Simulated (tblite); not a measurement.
# C4H5 (SMILES C=C1[CH]C1) at GFN2-xTB

Aim: the electronic atomisation energy of C4H5 at GFN2-xTB, from 3 runs. 

The calculation is run with tblite 0.8.0.

14 further runs of the same task are left out: 2 that didn't finish, 12 set aside as unsound or not needed.

### 1 Starting point

C4H5 has 9 atoms, charge 0, and is taken as a doublet. As SMILES, `C=C1[CH]C1`. The coordinates come from a GFN2-xTB relaxation.

Bond lengths: C1–C2 1.342 Å, C2–C3 1.358 Å, C2–C4 1.497 Å, C3–C4 1.480 Å, C1–H5 1.077 Å, C1–H6 1.076 Å, C3–H7 1.061 Å, C4–H8 1.087 Å, C4–H9 1.087 Å. Some angles: C1–C2–C3 151.6°, C1–C2–C4 146.2°, C3–C2–C4 62.2°, C2–C3–C4 63.5°, C2–C4–C3 54.3°, C2–C1–H5 121.0°, C2–C1–H6 121.3°, C2–C3–H7 151.1°, C4–C3–H7 145.3°, C2–C4–H8 119.7°.

### 2 Energy and gradient at GFN2-xTB

File script.py:

```python
"""GFN2-xTB energy and gradient with ASE"""
import json
import numpy as np
from ase import Atoms
from ase.units import Bohr
from tblite.ase import TBLite
from ase.units import Hartree
from ase.units import Debye

mol = Atoms(["C", "C", "C", "C", "H", "H", "H", "H", "H"], positions=Bohr * np.array([
    [-1.026027, 2.475844, -1.348357],
    [0.027741, 0.390247, -0.363149],
    [1.886003, -1.378933, -0.284725],
    [-0.177464, -1.653491, 1.582513],
    [-0.150668, 3.459975, -2.899218],
    [-2.771170, 3.222172, -0.621134],
    [3.604218, -2.152360, -0.969467],
    [-1.568322, -3.146111, 1.345542],
    [0.175688, -1.217362, 3.557976],
]))
start = mol.get_positions()

mol.calc = TBLite(
    method="GFN2-xTB",
    multiplicity=2,
    accuracy=0.1,
    spin_polarization=1.0,
)
print(f"Potential energy: {mol.get_potential_energy() / Hartree:.6f} Eh")
print(f"Dipole: {np.linalg.norm(mol.get_dipole_moment()) / Debye:.4f} D")
for a, q in zip(mol, mol.get_charges()):
    print(f"{a.symbol}{a.index + 1} {q:+.4f}")
print("Forces (eV/angstrom):")
for a, F in zip(mol, mol.get_forces()):
    print(f"{a.symbol:<2} {F[0]:11.6f} {F[1]:11.6f} {F[2]:11.6f}")
json.dump(dict(energy=mol.get_potential_energy(), forces=mol.get_forces().tolist(), dipole=mol.get_dipole_moment().tolist(), charges=mol.get_charges().tolist(),
               symbols=mol.get_chemical_symbols(), start=start.tolist(), final=mol.positions.tolist()), open("results.json", "w"))
```

Launch:

```bash
$ python script.py
```

What it wrote:

```text
------------------------------------------------------------
  cycle        total energy    energy error   density error
------------------------------------------------------------
      1     -10.95788000600  -1.1172822E+01   1.2782696E-01
      2     -10.96207163165  -4.1916256E-03   7.8215100E-02
      3     -10.94058745218   2.1484179E-02   3.8866044E-02
      4     -10.96537732653  -2.4789874E-02   1.0121070E-02
      5     -10.96587997230  -5.0264577E-04   5.5525119E-03
      6     -10.96593487412  -5.4901818E-05   3.3487415E-03
      7     -10.96598222973  -4.7355610E-05   7.1138867E-04
      8     -10.96598407888  -1.8491457E-06   3.3876859E-04
      9     -10.96598416452  -8.5646251E-08   1.2304108E-04
     10     -10.96598424234  -7.7819392E-08   4.3297376E-05
     11     -10.96598424556  -3.2190766E-09   1.1251952E-05
     12     -10.96598424609  -5.2804339E-10   5.0541217E-06
     13     -10.96598424614  -5.4470206E-11   9.1330561E-07
------------------------------------------------------------

 total:                                   0.010 sec
Potential energy: -10.965984 Eh
Dipole: 0.2347 D
C1 -0.1025
C2 +0.0254
C3 -0.0504
C4 -0.0657
H5 +0.0420
H6 +0.0434
H7 +0.0486
H8 +0.0296
H9 +0.0297
Forces (eV/angstrom):
C     0.037553   -0.062229    0.020971
C    -0.127841    0.137017   -0.011593
C     0.168527   -0.097398   -0.050774
C    -0.073955   -0.013566    0.061362
H     0.001573    0.002182   -0.001677
H    -0.013849    0.005396    0.005974
H    -0.008111    0.005646    0.002339
H     0.012610    0.016130   -0.007515
H     0.003493    0.006823   -0.019087
```

Wall time 0.37 s (1 thread of Intel Xeon at 2.70GHz, shared host).

### 3 The C atom: the energy at GFN2-xTB

File geom.xyz:

```xyz
1

C      0.000000     0.000000     0.000000
```

File calc.py:

```python
import json
import numpy as np
from ase.io import read
from tblite.ase import TBLite
from ase.units import kcal, mol as mol_
from ase.units import Debye

mol = read("geom.xyz")
start = mol.get_positions()

mol.calc = TBLite(
    method="GFN2-xTB",
    multiplicity=3,
    accuracy=0.1,
    spin_polarization=1.0,
)
print(f"Potential energy: {mol.get_potential_energy() / (kcal / mol_):.6f} kcal/mol")
print(f"Dipole: {np.linalg.norm(mol.get_dipole_moment()) / Debye:.4f} D")
print("Charges:", np.round(mol.get_charges(), 4))
json.dump(dict(energy=mol.get_potential_energy(), forces=mol.get_forces().tolist(), dipole=mol.get_dipole_moment().tolist(), charges=mol.get_charges().tolist(),
               symbols=mol.get_chemical_symbols(), start=start.tolist(), final=mol.positions.tolist()), open("results.json", "w"))
```

Launch:

```bash
$ python calc.py
```

What it wrote:

```text
------------------------------------------------------------
  cycle        total energy    energy error   density error
------------------------------------------------------------
      1     -1.838646372474  -1.8386464E+00   5.2223297E-01
      2     -1.838646372474   0.0000000E+00   3.1333978E-01
      3     -1.838646372474   1.9761970E-14   1.8798507E-05
      4     -1.838646372474   0.0000000E+00   8.7984014E-14
------------------------------------------------------------

 total:                                   0.001 sec
Potential energy: -1153.768018 kcal/mol
Dipole: 0.0000 D
Charges: [0.]
```

Run time: 1.5 s. Hardware: 1 thread of Intel Xeon at 2.70GHz, shared host.

### 4 The H atom: the energy at GFN2-xTB

File xtb_job.py:

```python
import json
import numpy as np
from tblite.interface import Calculator

symbols = ["H"]
numbers = np.array([1])
positions = np.array([  # bohr
    [0.000000, 0.000000, 0.000000],
])

tb = Calculator("GFN2-xTB", numbers, positions, charge=0, uhf=1)
tb.set("verbosity", 0)
tb.set("accuracy", 0.1)
tb.add("spin-polarization", 1.0)
wfn = tb.singlepoint()

print(f"E(total): {wfn.get('energy') * 627.5095:.8f} kcal/mol")
eps = np.atleast_2d(wfn.get("orbital-energies")) * 27.211386
occ = np.atleast_2d(wfn.get("orbital-occupations"))
filled = occ.sum(axis=0) if eps.shape[0] == 1 else occ[0]
homo = np.nonzero(filled > 0.5)[0].max()
print(f"HOMO {eps[0, homo]:.4f} eV")
if homo + 1 < eps.shape[1]:
    print(f"LUMO {eps[0, homo + 1]:.4f} eV, gap {eps[0, homo + 1] - eps[0, homo]:.4f} eV")
mu = wfn.get("dipole") * 2.541746
print(f"|mu|: {np.linalg.norm(mu):.4f} D, components " + " ".join(f"{c:.4f}" for c in mu))
q = wfn.get("charges")
print("Charges:", " ".join(f"{s}{i + 1}={c:+.4f}" for i, (s, c) in enumerate(zip(symbols, q))))
out = {k: np.asarray(wfn.get(k)).tolist() for k in ("energy", "gradient", "charges", "dipole", "orbital-energies", "orbital-occupations")}
out.update(symbols=symbols, positions=(positions * 0.529177210903).tolist())
json.dump(out, open("results.json", "w"))
```

Run the same way, it converges to -0.42930 Eh (log not shown).

### 5 Outcome

Level: GFN2-xTB.

| quantity | value |
| --- | --- |
| molecule: total energy | -10.96598 Eh |
| molecule: dipole moment | 0.23 D |
| molecule: largest force on an atom | 0.201 eV/Å |
| C atom: total energy | -1.83865 Eh |
| C atom: dipole moment | 0.00 D |
| C atom: largest force on an atom | 0.000 eV/Å |
| H atom: total energy | -0.42930 Eh |
| H atom: dipole moment | 0.00 D |
| H atom: HOMO energy (as the program lists it) | -12.66 eV |
| H atom: largest force on an atom | 0.000 eV/Å |
| electronic atomisation energy | 39.863 eV |

Taking the molecule apart into free atoms costs 39.86 eV (919 kcal/mol), before zero-point energy and without spin-orbit coupling. Tight-binding and semi-empirical models aren't fitted to free atoms, so this value can be far from the true one.
